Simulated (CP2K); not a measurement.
**C6H10O (cyclohexanone): PBE/DZVP-MOLOPT-SR-GTH (core potential)**

What is the energy change on altering one bond length of C6H10O (cyclohexanone) at PBE/DZVP-MOLOPT-SR-GTH (core potential)? 

Program for the calculation: CP2K 2026.2.

## 1. The molecule

C6H10O: 17 atoms, total charge 0, spin state singlet. As SMILES, `O=C1CCCCC1`. The shape is that of a PBE0-D4/def2-TZVP optimisation. This is one conformer, not always the lowest.

Some bond lengths: O1–C2 1.206 Å, C2–C3 1.510 Å, C3–C4 1.529 Å, C4–C5 1.521 Å, C5–C6 1.521 Å, C2–C7 1.510 Å, C6–C7 1.529 Å, C3–H8 1.091 Å, C3–H9 1.098 Å, C4–H10 1.093 Å, C4–H11 1.096 Å, C5–H12 1.094 Å, C5–H13 1.097 Å, C6–H14 1.093 Å, C6–H15 1.096 Å, C7–H16 1.091 Å. Some angles: O1–C2–C3 122.5°, O1–C2–C7 122.5°, C3–C2–C7 115.1°, C2–C3–C4 111.6°, C3–C4–C5 111.5°, C4–C5–C6 111.1°, C5–C6–C7 111.5°, C2–C7–C6 111.6°, C2–C3–H8 108.6°, C2–C3–H9 107.3°.

## 2. A single-point energy at PBE/DZVP-MOLOPT-SR-GTH (core potential)

gas.inp

```
&GLOBAL
    PROJECT_NAME gas
    RUN_TYPE ENERGY
    PRINT_LEVEL MEDIUM
&END GLOBAL

&FORCE_EVAL
    METHOD QS
    &DFT
        BASIS_SET_FILE_NAME BASIS_MOLOPT
        POTENTIAL_FILE_NAME GTH_POTENTIALS
        &QS
            METHOD GPW
            EPS_DEFAULT 1.0E-10
        &END QS
        &MGRID
            CUTOFF 400
            REL_CUTOFF 50
            NGRIDS 4
        &END MGRID
        &POISSON
            PERIODIC NONE
            POISSON_SOLVER MULTIPOLE
        &END POISSON
        &SCF
            SCF_GUESS ATOMIC
            EPS_SCF 1.0E-06
            MAX_SCF 30
            &OT
                MINIMIZER CG
                PRECONDITIONER FULL_ALL
            &END OT
            &OUTER_SCF
                EPS_SCF 1.0E-06
                MAX_SCF 8
            &END OUTER_SCF
        &END SCF
        &XC
            &XC_FUNCTIONAL PBE
            &END XC_FUNCTIONAL
        &END XC
        &PRINT
            &MOMENTS
                PERIODIC F
                REFERENCE COM
                MAX_MOMENT 1
            &END MOMENTS
            &MO_CUBES
                NLUMO 3
                NHOMO -1
                WRITE_CUBE F
            &END MO_CUBES
            &HIRSHFELD OFF
            &END HIRSHFELD
        &END PRINT
    &END DFT
    &SUBSYS
        &CELL
            ABC 11 10.8 10.7
            PERIODIC NONE
        &END CELL
        &COORD
            O      4.822425     3.497450     7.177335
            C      5.253385     4.481210     6.627865
            C      6.600975     4.504780     5.948035
            C      6.508415     5.075120     4.532225
            C      5.808175     6.425390     4.519965
            C      4.421915     6.327720     5.138375
            C      4.481725     5.777040     6.563695
            H      7.015555     3.496050     5.962245
            H      7.258045     5.146920     6.549385
            H      7.510155     5.154540     4.101635
            H      5.952325     4.373670     3.899655
            H      5.737345     6.802920     3.495995
            H      6.407985     7.152960     5.081135
            H      3.929805     7.303950     5.141755
            H      3.798295     5.666810     4.525425
            H      3.489845     5.612660     6.986495
            H      5.004705     6.499690     7.204005
        &END COORD
        &KIND O
            BASIS_SET DZVP-MOLOPT-SR-GTH-q6
            POTENTIAL GTH-PBE-q6
        &END KIND
        &KIND C
            BASIS_SET DZVP-MOLOPT-SR-GTH-q4
            POTENTIAL GTH-PBE-q4
        &END KIND
        &KIND H
            BASIS_SET DZVP-MOLOPT-SR-GTH-q1
            POTENTIAL GTH-PBE-q1
        &END KIND
    &END SUBSYS
&END FORCE_EVAL
```

Started as:

```bash
$ OMP_NUM_THREADS=1 cp2k.psmp -i gas.inp -o gas.out
```

Output:

```text
CP2K| version string:                                       CP2K version 2026.2
[...]
 GLOBAL| Method name                                                        CP2K
[...]
 GLOBAL| Run type                                                         ENERGY
[...]
 DFT| Spin restricted Kohn-Sham (RKS) calculation                            RKS
 DFT| Multiplicity                                                             1
[...]
 DFT| Charge                                                                   0
[...]
 FUNCTIONAL| PBE:
 QS| Method:                                                                 GPW
[...]
 QS| Density cutoff [a.u.]:                                                200.0
[...]
 QS| Relative density cutoff [a.u.]:                                        25.0
[...]
                             - Atoms:                                         17
[...]
                             - Spherical basis functions:                    141
[...]
 Number of electrons:                                                         40
[...]
     1 OT CG       0.15E+00    3.5     0.14722239       -52.1361687268 -5.21E+01
[...]
    23 OT CG       0.85E-01    3.5     0.00000076       -56.1060146170 -2.09E-10
  *** SCF run converged in    23 steps ***
[...]
  Overlap energy of the core charge distribution:               0.00000333264467
  Self energy of the core charge distribution:               -135.64099422828406
  Core Hamiltonian energy:                                     42.17395581938723
  Hartree energy:                                              55.01871116784220
  Exchange-correlation energy:                                -17.65769070855834
  Total energy:                                               -56.10601461696830
[...]
                     Mulliken Population Analysis
 #  Atom  Element  Kind  Atomic population                           Net charge
       1     O        1          6.275016                             -0.275016
       2     C        2          3.742746                              0.257254
       3     C        2          4.202601                             -0.202601
       4     C        2          4.164937                             -0.164937
       5     C        2          4.168950                             -0.168950
       6     C        2          4.164992                             -0.164992
       7     C        2          4.202681                             -0.202681
       8     H        3          0.905611                              0.094389
       9     H        3          0.905040                              0.094960
      10     H        3          0.908820                              0.091180
      11     H        3          0.909385                              0.090615
      12     H        3          0.908576                              0.091424
[...]
  Dipole moment [Debye]
    X=  0.1041664E+01 Y=  0.2533747E+01 Z= -0.1654429E+01  Total=      3.2003239
[...]
 WARNING : did not converge in ot_eigensolver
 number of iterations          299  exceeded maximum
 current gradient / target gradient   2.1690876458032533E-004  /    1.0000000000000001E-005
[...]
 HOMO - LUMO gap [eV] :    3.952894
 ENERGY| Total FORCE_EVAL ( QS ) energy [hartree]            -56.106014616968302
[...]
```

Wall time 2.2 min (1 thread of Intel Xeon at 2.70GHz, shared host); peak memory 1 GiB.

## 3. The distorted shape

molecule.xyz

```xyz
17

O     -0.623638    -1.885505     1.774854
C     -0.192678    -0.901745     1.225384
C      1.154912    -0.878175     0.545554
C      1.062352    -0.307835    -0.870256
C      0.362112     1.042435    -0.882516
C     -1.024148     0.944765    -0.264106
C     -0.964338     0.394085     1.161214
H      1.569492    -1.886905     0.559764
H      1.811982    -0.236035     1.146904
H      2.064092    -0.228415    -1.300846
H      0.422850    -1.114500    -1.597710
H      0.291282     1.419965    -1.906486
H      0.961922     1.770005    -0.321346
H     -1.516258     1.920995    -0.260726
H     -1.647768     0.283855    -0.877056
H     -1.956218     0.229705     1.584014
H     -0.441358     1.116735     1.801524
```

molecule.inp

```
&GLOBAL
  PROJECT_NAME molecule
  RUN_TYPE ENERGY
  PRINT_LEVEL MEDIUM
&END
&FORCE_EVAL
  METHOD QS
  &DFT
    BASIS_SET_FILE_NAME BASIS_MOLOPT
    POTENTIAL_FILE_NAME GTH_POTENTIALS
    &QS
      METHOD GPW
      EPS_DEFAULT 1.0E-10
    &END
    &MGRID
      CUTOFF 400
      REL_CUTOFF 50
      NGRIDS 4
    &END
    # no periodic images
    &POISSON
      PERIODIC NONE
      POISSON_SOLVER MULTIPOLE
    &END
    &SCF
      SCF_GUESS ATOMIC
      EPS_SCF 1.0E-06
      MAX_SCF 80
      ADDED_MOS 3
      &DIAGONALIZATION
        ALGORITHM STANDARD
      &END
      &MIXING
        METHOD BROYDEN_MIXING
        ALPHA 0.3
        NBUFFER 8
      &END
    &END
    &XC
      &XC_FUNCTIONAL PBE
      &END
    &END
    &PRINT
      &MOMENTS
        PERIODIC F
        REFERENCE COM
        MAX_MOMENT 1
      &END
      &MO ON
        ENERGIES T
        OCCUPATION_NUMBERS T
        NDIGITS 6
        &EACH
          QS_SCF 0
        &END
        ADD_LAST NUMERIC
      &END
      &HIRSHFELD OFF
      &END
    &END
  &END
  &SUBSYS
    &CELL
      ABC 11 10.8 10.7
      PERIODIC NONE
    &END
    &TOPOLOGY
      COORD_FILE_NAME molecule.xyz
      COORD_FILE_FORMAT XYZ
      &CENTER_COORDINATES
      &END
    &END
    &KIND O
      BASIS_SET DZVP-MOLOPT-SR-GTH-q6
      POTENTIAL GTH-PBE-q6
    &END
    &KIND C
      BASIS_SET DZVP-MOLOPT-SR-GTH-q4
      POTENTIAL GTH-PBE-q4
    &END
    &KIND H
      BASIS_SET DZVP-MOLOPT-SR-GTH-q1
      POTENTIAL GTH-PBE-q1
    &END
  &END
&END
```

Started as:

```bash
$ OMP_NUM_THREADS=1 cp2k.psmp -i molecule.inp > molecule.out 2>&1
```

Output, cut to the lines that bear on the results:

```text
CP2K| version string:                                       CP2K version 2026.2
[...]
 GLOBAL| Method name                                                        CP2K
[...]
 GLOBAL| Run type                                                         ENERGY
[...]
 DFT| Spin restricted Kohn-Sham (RKS) calculation                            RKS
 DFT| Multiplicity                                                             1
[...]
 DFT| Charge                                                                   0
[...]
 FUNCTIONAL| PBE:
 QS| Method:                                                                 GPW
[...]
 QS| Density cutoff [a.u.]:                                                200.0
[...]
 QS| Relative density cutoff [a.u.]:                                        25.0
[...]
                             - Atoms:                                         17
[...]
                             - Spherical basis functions:                    141
[...]
 Number of electrons:                                                         40
[...]
     1 NoMix/Diag. 0.30E+00    3.0     0.93818921       -54.4941577246 -5.45E+01
[...]
    19 Broy./Diag. 0.30E+00    4.3     0.00000099       -56.0945231425  1.01E-05
  *** SCF run converged in    19 steps ***
[...]
  Overlap energy of the core charge distribution:               0.00000306942951
  Self energy of the core charge distribution:               -135.64099422828406
  Core Hamiltonian energy:                                     42.04142912499311
  Hartree energy:                                              55.11729876424270
  Exchange-correlation energy:                                -17.61225987288844
  Total energy:                                               -56.09452314250719
[...]
                     Mulliken Population Analysis
 #  Atom  Element  Kind  Atomic population                           Net charge
       1     O        1          6.274484                             -0.274484
       2     C        2          3.743921                              0.256079
       3     C        2          4.208342                             -0.208342
       4     C        2          4.194995                             -0.194995
[...]
  Dipole moment [Debye]
    X=  0.1042417E+01 Y=  0.2558974E+01 Z= -0.1613348E+01  Total=      3.1996678
 ENERGY| Total FORCE_EVAL ( QS ) energy [hartree]            -56.094523142507185
[...]
```

Run time: 80 s. Hardware: 1 thread of Intel Xeon at 2.70GHz, shared host; peak memory 1.8 GiB.

## 4. Outcome

At PBE/DZVP-MOLOPT-SR-GTH (core potential):

```
                                                          quantity         value
                                         first shape: total energy  -56.10601 Eh
                                        first shape: dipole moment        3.20 D
                                          first shape: HOMO energy      -5.26 eV
                                          first shape: LUMO energy      -1.30 eV
                                        first shape: HOMO–LUMO gap       3.95 eV
                                     distorted shape: total energy  -56.09452 Eh
                                    distorted shape: dipole moment        3.20 D
                                      distorted shape: HOMO energy      -5.26 eV
                                      distorted shape: LUMO energy      -1.31 eV
                                    distorted shape: HOMO–LUMO gap       3.95 eV
energy change with the C4–H11 bond stretched from 1.096 to 1.261 Å      0.313 eV
```

**Reading.** With the C4–H11 bond stretched from 1.096 to 1.261 Å the energy rises by 0.31 eV (7.2 kcal/mol). The first shape isn't relaxed at this level, so the change isn't measured from a minimum.
